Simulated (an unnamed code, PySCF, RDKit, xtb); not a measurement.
# C3H9FTi: ranking a sample of isomers

Which of a sample of isomers of C3H9FTi is the most stable in the gas at 298.15 K, and what are its properties? The sample is small against all isomers, and the most stable one of this formula need not be in it. One structure proposed beforehand is put among the starts (marked given), to see whether the search confirms or beats it.

The funnel: GFN2-xTB relaxations, single points with a density functional, relaxations at PBE0-D4/def2-SVP, harmonic vibrations (at GFN2-xTB), and a last energy at a higher level. All values are calculated.

1 further run of the same task is left out (set aside as unsound or not needed).

### 1 Possible bonding patterns

Isomers were drawn by moving bonds and hydrogen atoms under normal valences; this is a sample, not all of them. O–O, O–halogen and N–halogen bonds and N–N–N chains are not drawn. That gives 1 candidate.

```csv
label,SMILES,spin
c960,[CH3][Ti]([CH3])([CH3])[F],singlet
```

Candidates are built by distance geometry, with a force field where one applies, in up to four conformers (letters a to d). 6 more come from a given structure, shaken or with two atoms exchanged.

### 2 First filter: tight binding

All 8 starts are relaxed the same way. One of them, c259 (given structure with two atoms exchanged), in full:

start.xyz reads:

```xyz
14
c259
C     -1.662200     1.042600     0.063100
C      1.148900     1.500700    -1.609800
C      0.170500    -1.611900    -1.222100
F      1.335000     0.224700     1.450800
Ti     0.249300     0.332700    -0.363000
H     -2.341500     0.284000     0.451800
H     -1.616100     1.906200     0.803100
H     -2.122700     1.494600    -0.891000
H      1.765400     1.245500     1.761400
H      0.706300    -0.131100     2.302800
H      2.201900    -0.484900     1.359600
H     -0.685700    -2.179900    -0.683200
H      1.013200    -2.128700    -1.115500
H     -0.175200    -1.523700    -2.279200
```

Run with:

```sh
$ xtb start.xyz --gfn 2 --opt
```

The program printed, shortened:

```text
* xtb version 6.7.1
[...]
          :  # basis functions                  35          :
[...]
          :  # electrons                        32          :
[...]
          :  Hamiltonian                  GFN2-xTB          :
[...]
          :  net charge                          0          :
          :  unpaired electrons                  0          :
[...]
   *** convergence criteria satisfied after 49 iterations ***
[...]
   *** GEOMETRY OPTIMIZATION CONVERGED AFTER 53 ITERATIONS ***
[...]
   *** convergence criteria satisfied after 3 iterations ***
[...]
         ::                     SUMMARY                     ::
         :::::::::::::::::::::::::::::::::::::::::::::::::::::
         :: total energy             -17.472492485526 Eh    ::
         :: gradient norm              0.000946491053 Eh/a0 ::
         :: HOMO-LUMO gap              1.653698204536 eV    ::
         ::.................................................::
         :: SCC energy               -17.635141217207 Eh    ::
         :: -> isotropic ES            0.039279686470 Eh    ::
         :: -> anisotropic ES         -0.000536631611 Eh    ::
         :: -> anisotropic XC          0.004709965356 Eh    ::
         :: -> dispersion             -0.008680829489 Eh    ::
         :: repulsion energy           0.162648731681 Eh    ::
         :: add. restraining           0.000000000000 Eh    ::
         :: total charge               0.000000000000 e     ::
         :::::::::::::::::::::::::::::::::::::::::::::::::::::
[...]
        16        2.0000           -0.3597764              -9.7900 (HOMO)
        17                         -0.2990041              -8.1363 (LUMO)
[...]
     #   Z          covCN         q      C6AA      α(0)
     1   6          3.837    -0.117    22.703     6.779
     2   6          3.697    -0.136    23.307     6.906
     3   6          3.852    -0.117    22.705     6.777
     4   9          0.664    -0.411    13.690     4.367
     5  22          3.423     0.866   104.723    24.978
     6   1          0.924     0.082     1.963     2.191
     7   1          0.924     0.070     2.087     2.259
     8   1          0.924     0.061     2.189     2.314
     9   1          0.921     0.069     2.092     2.262
    10   1          0.872    -0.289    20.903     7.159
    11   1          0.872    -0.291    21.197     7.209
    12   1          0.924     0.083     1.947     2.182
    13   1          0.924     0.071     2.071     2.250
    14   1          0.924     0.060     2.199     2.319
[...]
     #   Z sym  total        # sym  WBO       # sym  WBO       # sym  WBO
 ---------------------------------------------------------------------------
     1   6      3.995 --     2      1.000     8      0.968     7      0.947
                             6      0.934     5      0.110
     2   6      3.929 --     1      1.000     3      1.000     5      0.997
                             9      0.874
     3   6      3.995 --     2      1.000    14      0.968    13      0.943
                            12      0.935     5      0.112
     4   9      1.044 --     5      0.969
     5  22      4.162 --     2      0.997     4      0.969    10      0.826
                            11      0.825     3      0.112     1      0.110
     6   1      0.993 --     1      0.934
     7   1      0.995 --     1      0.947
     8   1      0.996 --     1      0.968
     9   1      0.995 --     2      0.874
[...]
molecular dipole:
                 x           y           z       tot (Debye)
 q only:       -0.375       0.647      -1.171
   full:       -0.359       0.229      -0.666       2.009
molecular quadrupole (traceless):
[...]
          | TOTAL ENERGY              -17.472492485526 Eh   |
          | GRADIENT NORM               0.000946491053 Eh/α |
          | HOMO-LUMO GAP               1.653698204536 eV   |
           -------------------------------------------------
[...]
```

### 3 Distinct minima at GFN2-xTB

8 of the 8 relaxations converged; the search merged 5 into others by its test of bonds and energy. 3 distinct structures remain:

```csv
label,start,SMILES after,spin,energy (kcal/mol)
c259,altered,[CH3][CH]([CH3])[TiH2][F] ‡,singlet,0.0
c433,altered,[CH3][C]1([CH3])[F][TiH3]1 ‡,singlet,37.2
c960a,given,[CH3][Ti]([CH3])([CH3])[F],singlet,58.4
```

‡ marks the bonded skeleton alone, with all bonds drawn single: no Lewis structure was assigned that passes a check against the bond lengths.

### 4 Single points on the low minima

A choice of the minima (the low ones first, few conformers of a pattern, up to a cap) and the lowest that fell apart get a single point at r2SCAN-D4/def2-SVP on the tight-binding geometry, and one at HF/STO-3G for comparison. Some singlets are also tried as triplets at the same geometry (label ending in t). The first, c960a:

input.yaml reads:

```yaml
basis:
  gaussian: {orbitals: def2-SVP}
crystal:
  periodic: [false, false, false]
  atoms:
    - symbol: C
      position_ang: [-1.582914, 1.093203, 0.003847]
    - symbol: C
      position_ang: [1.265118, 0.165421, 1.442599]
    - symbol: C
      position_ang: [0.083408, -1.536699, -1.156778]
    - symbol: F
      position_ang: [1.200399, 1.405895, -1.466893]
    - symbol: Ti
      position_ang: [0.308713, 0.360446, -0.375899]
    - symbol: H
      position_ang: [-2.203667, 0.430405, 0.625403]
    - symbol: H
      position_ang: [-1.515982, 2.066955, 0.514859]
    - symbol: H
      position_ang: [-2.115513, 1.256690, -0.946261]
    - symbol: H
      position_ang: [1.425649, 1.160386, 1.887723]
    - symbol: H
      position_ang: [0.713907, -0.443855, 2.174979]
    - symbol: H
      position_ang: [2.255838, -0.295512, 1.300537]
    - symbol: H
      position_ang: [-0.437634, -2.238917, -0.487857]
    - symbol: H
      position_ang: [1.071930, -1.964387, -1.386777]
    - symbol: H
      position_ang: [-0.482152, -1.489231, -2.100683]
output: {orbitals: {seedname: orbitals}}
hamiltonian: {xc: r2scan, dispersion: d4}
scf: {lower_state_search: "off"}
```

Run with:

```sh
$ dft run input.yaml --threads 2 --pin off --max-ram 6090MiB --events-out events.jsonl --progress --plain --runs-dir runs
```

The program printed, shortened:

```text
Warning: RAYON_NUM_THREADS=2 ignored (pool sized by the plan → 2); use --threads N
Functional definition: r2SCAN
  name "r2SCAN"
[...]
1524 factors; their error is unknown
[...]
mean field -29080.41168563 eV, -1068.6854180357 hartree, gradient 4.4e-6 eV, S^2 0.000000; 0 other end points of the search recorded, 0 dependent functions left out
reference -29080.41172180 eV, -1068.6854193653 hartree; 29, 29 occupied and 103, 103 virtual orbitals, 1524 factors
Total energy: -29080.48143789 eV, -1068.6879813841 hartree
Checks for a lower state left out: stability, starts, cluster_reference, orbital_swaps, neighbouring_geometries, increment
```

Wall time 4.2 s (2 threads of Arm Neoverse V2, shared host); peak memory 0.18 GiB.

Relative energies in kcal/mol, each column from its lowest structure that stays in one piece:

| label | SMILES | spin | GFN2-xTB | HF/STO-3G | r2SCAN-D4/def2-SVP |
| --- | --- | --- | --- | --- | --- |
| c960a | [CH3][Ti]([CH3])([CH3])[F] | singlet | 58.4 | 0.0 | 0.0 |
| c259 | [CH3][CH]([CH3])[TiH2][F] ‡ | singlet | 0.0 | 36.5 | 32.2 |
| c960at | [CH3][Ti]([CH3])([CH3])[F] | triplet | – | – | 78.8 |
| c259t | [CH3][CH]([CH3])[TiH2][F] ‡ | triplet | – | – | 87.9 |
| c433 | [CH3][C]1([CH3])[F][TiH3]1 ‡ | singlet | 37.2 | 92.2 | 97.8 |
| c433t | [CH3][C]1([CH3])[F][TiH3]1 ‡ | triplet | – | – | 163.9 |

‡ marks the bonded skeleton alone, with all bonds drawn single: no Lewis structure was assigned that passes a check against the bond lengths.

### 5 Third filter: density-functional geometries

3 candidates are relaxed at PBE0-D4/def2-SVP (chosen among the lowest in one piece, with other spins of them). The first, c960a:

input.yaml reads:

```yaml
crystal:
  periodic: [false, false, false]
  atoms:
    - {symbol: C, position_ang: [-1.582914, 1.093203, 0.003847]}
    - {symbol: C, position_ang: [1.265118, 0.165421, 1.442599]}
    - {symbol: C, position_ang: [0.083408, -1.536699, -1.156778]}
    - {symbol: F, position_ang: [1.200399, 1.405895, -1.466893]}
    - {symbol: Ti, position_ang: [0.308713, 0.360446, -0.375899]}
    - {symbol: H, position_ang: [-2.203667, 0.430405, 0.625403]}
    - {symbol: H, position_ang: [-1.515982, 2.066955, 0.514859]}
    - {symbol: H, position_ang: [-2.115513, 1.256690, -0.946261]}
    - {symbol: H, position_ang: [1.425649, 1.160386, 1.887723]}
    - {symbol: H, position_ang: [0.713907, -0.443855, 2.174979]}
    - {symbol: H, position_ang: [2.255838, -0.295512, 1.300537]}
    - {symbol: H, position_ang: [-0.437634, -2.238917, -0.487857]}
    - {symbol: H, position_ang: [1.071930, -1.964387, -1.386777]}
    - {symbol: H, position_ang: [-0.482152, -1.489231, -2.100683]}
basis:
  gaussian: {orbitals: def2-SVP}
hamiltonian: {xc: pbe0, dispersion: d4}
scf: {lower_state_search: "off"}
relax: {f_tol: 0.006}
```

Run with:

```sh
$ dft run input.yaml --threads 2 --pin off --max-ram 6090MiB --events-out events.jsonl --progress --plain --runs-dir runs
```

The program printed, shortened:

```text
Warning: RAYON_NUM_THREADS=2 ignored (pool sized by the plan → 2); use --threads N
[...]
Functional definition: PBE0
  name "PBE0"
[...]
1531 factors; integrals over basis functions are off by at most 3.0e-4 eV
[...]
mean field -29071.80778525 eV, -1068.3692305290 hartree, gradient 6.5e-6 eV, S^2 0.000000; 0 other end points of the search recorded, 0 dependent functions left out
[...]
reference -29071.80785632 eV, -1068.3692331407 hartree; 29, 29 occupied and 103, 103 virtual orbitals, 1531 factors
relax step   1: F+E_penalty+E_count = -29072.03374580 eV  Δ(F+E_penalty+E_count) = +0.000e0 eV  max|allowed force component| = 2.145e-1 eV/Å  Δτ_max = 0.0000 Å  (17 SCF iters, accepted)
[...]
relax step   6: F+E_penalty+E_count = -29072.06933092 eV  Δ(F+E_penalty+E_count) = -4.878e-5 eV  max|allowed force component| = 6.425e-3 eV/Å  Δτ_max = 0.0169 Å  (23 SCF iters, accepted)
[...]
Atom 5 at    -2.188521     0.285423     0.437228 Å, force     0.002608     0.003745    -0.002120 eV/Å
Atom 6 at    -1.519909     1.939902     0.663096 Å, force    -0.000878    -0.003749    -0.002786 eV/Å
Atom 7 at    -2.057604     1.405297    -0.966822 Å, force     0.001377    -0.001254     0.004143 eV/Å
Atom 8 at     1.581562     1.176945     1.806144 Å, force    -0.000824    -0.003627    -0.000621 eV/Å
Atom 9 at     0.544930    -0.249825     2.169698 Å, force     0.003017     0.001637    -0.002685 eV/Å
Atom 10 at     2.123757    -0.471500     1.336922 Å, force    -0.003005     0.002232     0.001084 eV/Å
Atom 11 at    -0.211608    -2.214262    -0.345477 Å, force     0.001263     0.002398    -0.003415 eV/Å
Atom 12 at     1.072317    -1.885201    -1.564435 Å, force    -0.003565     0.000441     0.001279 eV/Å
Atom 13 at    -0.645628    -1.518875    -1.946541 Å, force     0.002705    -0.000846     0.002893 eV/Å
Dipole moment:    -0.144386    -0.169066     0.175522 e Å
Checks for a lower state left out: stability, starts, cluster_reference, orbital_swaps, neighbouring_geometries, increment
```

Wall time 1.7 min (2 threads of Arm Neoverse V2, shared host); peak memory 0.34 GiB.

Energy change by step (eV): 0.0000, -0.0337, -0.0352, -0.0355, -0.0355, -0.0356, -0.0356, -0.0357, -0.0359, -0.0304, -0.0360, -0.0361, -0.0264, -0.0361, -0.0362, -0.0363, -0.0363, -0.0365, -0.0365, -0.0366, -0.0365, -0.0366, -0.0366.

After the run. Bond lengths: C1–Ti5 2.049 Å, C2–Ti5 2.049 Å, C3–Ti5 2.049 Å, F4–Ti5 1.743 Å, C1–H6 1.104 Å, C1–H7 1.104 Å, C1–H8 1.103 Å, C2–H9 1.103 Å, C2–H10 1.104 Å, C2–H11 1.104 Å, C3–H12 1.104 Å, C3–H13 1.103 Å, C3–H14 1.104 Å. Some angles: C1–Ti5–C2 107.5°, C1–Ti5–C3 107.5°, C1–Ti5–F4 111.3°, C2–Ti5–C3 107.5°, C2–Ti5–F4 111.3°, C3–Ti5–F4 111.3°, Ti5–C1–H6 109.0°, Ti5–C1–H7 109.3°, Ti5–C1–H8 111.1°, Ti5–C2–H9 111.1°.

### 6 After refinement

```
 label     spin  r2SCAN-D4/def2-SVP (kcal/mol)  PBE0-D4/def2-SVP, relaxed (kcal/mol)     time
 c960a  singlet                            0.0                                   0.0  1.7 min
  c259  singlet                           32.2                                  25.4     61 s
c960at  triplet                           78.8                                  54.2  6.7 min
```

c960a: Bond lengths: C1–Ti5 2.049 Å, C2–Ti5 2.049 Å, C3–Ti5 2.049 Å, F4–Ti5 1.743 Å, C1–H6 1.104 Å, C1–H7 1.104 Å, C1–H8 1.103 Å, C2–H9 1.103 Å, C2–H10 1.104 Å, C2–H11 1.104 Å, C3–H12 1.104 Å, C3–H13 1.103 Å, C3–H14 1.104 Å. Some angles: C1–Ti5–C2 107.5°, C1–Ti5–C3 107.5°, C1–Ti5–F4 111.3°, C2–Ti5–C3 107.5°, C2–Ti5–F4 111.3°, C3–Ti5–F4 111.3°, Ti5–C1–H6 109.0°, Ti5–C1–H7 109.3°, Ti5–C1–H8 111.1°, Ti5–C2–H9 111.1°.

c259: Bond lengths: C1–C2 1.517 Å, C2–C3 1.518 Å, C2–Ti5 2.016 Å, F4–Ti5 1.734 Å, C1–H6 1.102 Å, C1–H7 1.103 Å, C1–H8 1.105 Å, C2–H9 1.114 Å, Ti5–H10 1.703 Å, Ti5–H11 1.703 Å, C3–H12 1.102 Å, C3–H13 1.103 Å, C3–H14 1.105 Å. Some angles: C1–C2–C3 115.9°, C1–C2–Ti5 110.0°, C3–C2–Ti5 109.6°, C2–Ti5–F4 106.9°, C1–C2–H9 111.1°, C3–C2–H9 111.0°, Ti5–C2–H9 97.8°, C2–C1–H6 110.9°, C2–C1–H7 112.4°, C2–C1–H8 111.5°.

c960at: Bond lengths: C1–Ti5 2.213 Å, C2–Ti5 2.098 Å, C3–Ti5 2.224 Å, F4–Ti5 1.770 Å, C1–H6 1.093 Å, C1–H7 1.108 Å, C1–H8 1.101 Å, C2–H9 1.108 Å, C2–H10 1.105 Å, C2–H11 1.104 Å, C3–H12 1.100 Å, C3–H13 1.106 Å, C3–H14 1.093 Å. Some angles: C1–Ti5–C2 110.3°, C1–Ti5–C3 69.2°, C1–Ti5–F4 122.3°, C2–Ti5–C3 114.9°, C2–Ti5–F4 119.7°, C3–Ti5–F4 110.1°, Ti5–C1–H6 131.1°, Ti5–C1–H7 88.3°, Ti5–C1–H8 100.2°, Ti5–C2–H9 109.3°.

### 7 Vibrations and thermal terms

The lowest few go on as finalists. In this search the thermal terms come from GFN2-xTB at its own nearest minimum. The first, c960a:

start.xyz reads:

```xyz
14
c960a
C     -1.578958     1.080270    -0.027653
C      1.246780     0.191627     1.440355
C      0.115765    -1.528501    -1.146709
F      1.196339     1.400037    -1.453629
Ti     0.307877     0.359464    -0.373378
H     -2.188521     0.285423     0.437228
H     -1.519909     1.939902     0.663096
H     -2.057604     1.405297    -0.966822
H      1.581562     1.176945     1.806144
H      0.544930    -0.249825     2.169698
H      2.123757    -0.471500     1.336922
H     -0.211608    -2.214262    -0.345477
H      1.072317    -1.885201    -1.564435
H     -0.645628    -1.518875    -1.946541
```

Run with:

```sh
$ xtb start.xyz --gfn 2 --ohess tight
```

The program printed, shortened:

```text
* xtb version 6.7.1
[...]
          :  # basis functions                  35          :
[...]
          :  # electrons                        32          :
[...]
          :  Hamiltonian                  GFN2-xTB          :
[...]
          :  net charge                          0          :
          :  unpaired electrons                  0          :
[...]
   *** convergence criteria satisfied after 11 iterations ***
[...]
   *** GEOMETRY OPTIMIZATION CONVERGED AFTER 13 ITERATIONS ***
[...]
   *** convergence criteria satisfied after 3 iterations ***
[...]
         ::                     SUMMARY                     ::
         :::::::::::::::::::::::::::::::::::::::::::::::::::::
         :: total energy             -17.379442905644 Eh    ::
         :: gradient norm              0.000139361417 Eh/a0 ::
         :: HOMO-LUMO gap              2.178171342818 eV    ::
         ::.................................................::
         :: SCC energy               -17.553588501036 Eh    ::
         :: -> isotropic ES            0.043226733709 Eh    ::
         :: -> anisotropic ES          0.003028275214 Eh    ::
         :: -> anisotropic XC          0.005282706820 Eh    ::
         :: -> dispersion             -0.006222029879 Eh    ::
         :: repulsion energy           0.174145595393 Eh    ::
         :: add. restraining           0.000000000000 Eh    ::
         :: total charge              -0.000000000000 e     ::
         :::::::::::::::::::::::::::::::::::::::::::::::::::::
[...]
        16        2.0000           -0.3556022              -9.6764 (HOMO)
        17                         -0.2755559              -7.4983 (LUMO)
[...]
molecular dipole:
                 x           y           z       tot (Debye)
 q only:       -0.540      -0.632       0.656
   full:       -0.391      -0.458       0.476       1.952
molecular quadrupole (traceless):
[...]
          | TOTAL ENERGY              -17.379442905644 Eh   |
          | TOTAL ENTHALPY            -17.266363468328 Eh   |
          | TOTAL FREE ENERGY         -17.312496643132 Eh   |
          | GRADIENT NORM               0.000139356774 Eh/α |
[...]
```

### 8 Thermal terms of the finalists

As xtb prints them, at 298.15 K, with its own treatment of low modes:

```csv
label,SMILES,spin,lowest mode (cm⁻¹),zero-point (kcal/mol),G − E (kcal/mol)
c960a,[CH3][Ti]([CH3])([CH3])[F],singlet,58,63.6,42.0
c259,[CH3][CH]([CH3])[TiH2][F] ‡,singlet,50,64.5,44.1
c960at,[CH3][Ti]([CH3])([CH3])[F] ‡,triplet,38,62.2,39.5
```

‡ marks the bonded skeleton alone, with all bonds drawn single: no Lewis structure was assigned that passes a check against the bond lengths.

### 9 Energies at the top level

Each finalist gets a single point at CCSD(T)/def2-SVP + MP2/def2-TZVPP - MP2/def2-SVP.

c960a, CCSD(T)/def2-SVP:

input.yaml reads:

```yaml
crystal:
  periodic: [false, false, false]
  atoms:
    - symbol: C
      position_ang: [-1.578958, 1.080270, -0.027653]
    - symbol: C
      position_ang: [1.246780, 0.191627, 1.440355]
    - symbol: C
      position_ang: [0.115765, -1.528501, -1.146709]
    - symbol: F
      position_ang: [1.196339, 1.400037, -1.453629]
    - symbol: Ti
      position_ang: [0.307877, 0.359464, -0.373378]
    - symbol: H
      position_ang: [-2.188521, 0.285423, 0.437228]
    - symbol: H
      position_ang: [-1.519909, 1.939902, 0.663096]
    - symbol: H
      position_ang: [-2.057604, 1.405297, -0.966822]
    - symbol: H
      position_ang: [1.581562, 1.176945, 1.806144]
    - symbol: H
      position_ang: [0.544930, -0.249825, 2.169698]
    - symbol: H
      position_ang: [2.123757, -0.471500, 1.336922]
    - symbol: H
      position_ang: [-0.211608, -2.214262, -0.345477]
    - symbol: H
      position_ang: [1.072317, -1.885201, -1.564435]
    - symbol: H
      position_ang: [-0.645628, -1.518875, -1.946541]
basis:
  gaussian:
    orbitals: def2-SVP
correlation:
  method: ccsd_t
  frozen_orbitals: {H: 0, F: 1, Ti: 5, C: 1}
```

Run with:

```sh
$ dft run input.yaml --threads 2 --pin off --max-ram 6090MiB --events-out events.jsonl --progress --plain --runs-dir runs
```

The program printed, shortened:

```text
Warning: RAYON_NUM_THREADS=2 ignored (pool sized by the plan → 2); use --threads N
Functional definition: HF
  name "HF"
[...]
1388 factors; integrals over basis functions are off by at most 1.2e-3 eV
[...]
mean field -29019.09149937 eV, -1066.4319427551 hartree, gradient 2.1e-6 eV, S^2 0.000000; 0 other end points of the search recorded, 0 dependent functions left out
9 core orbitals not correlated: weight in the atoms' cores, before any rotation towards them, 1.000 or more for the frozen orbitals, at most 0.000 for the correlated occupied ones
reference -29019.09149937 eV, -1066.4319427551 hartree; 20, 20 occupied and 103, 103 virtual orbitals, 1388 factors
second order -25.53431928 eV of doubles, -0.00000000 eV of singles
cycle   1  -25.99941538 eV  change   -4.7e-1 eV  update   1.7e-1
[...]
cycle  12  -26.96178790 eV  change   -1.4e-5 eV  update   1.8e-5
perturbative correction -1.01235254 eV, -0.0372032696 hartree
Total energy: -29047.06563981 eV, -1067.4599734547 hartree
```

Wall time 51 s (2 threads of Arm Neoverse V2, shared host); peak memory 1 GiB.

[end of part 1 of 2]
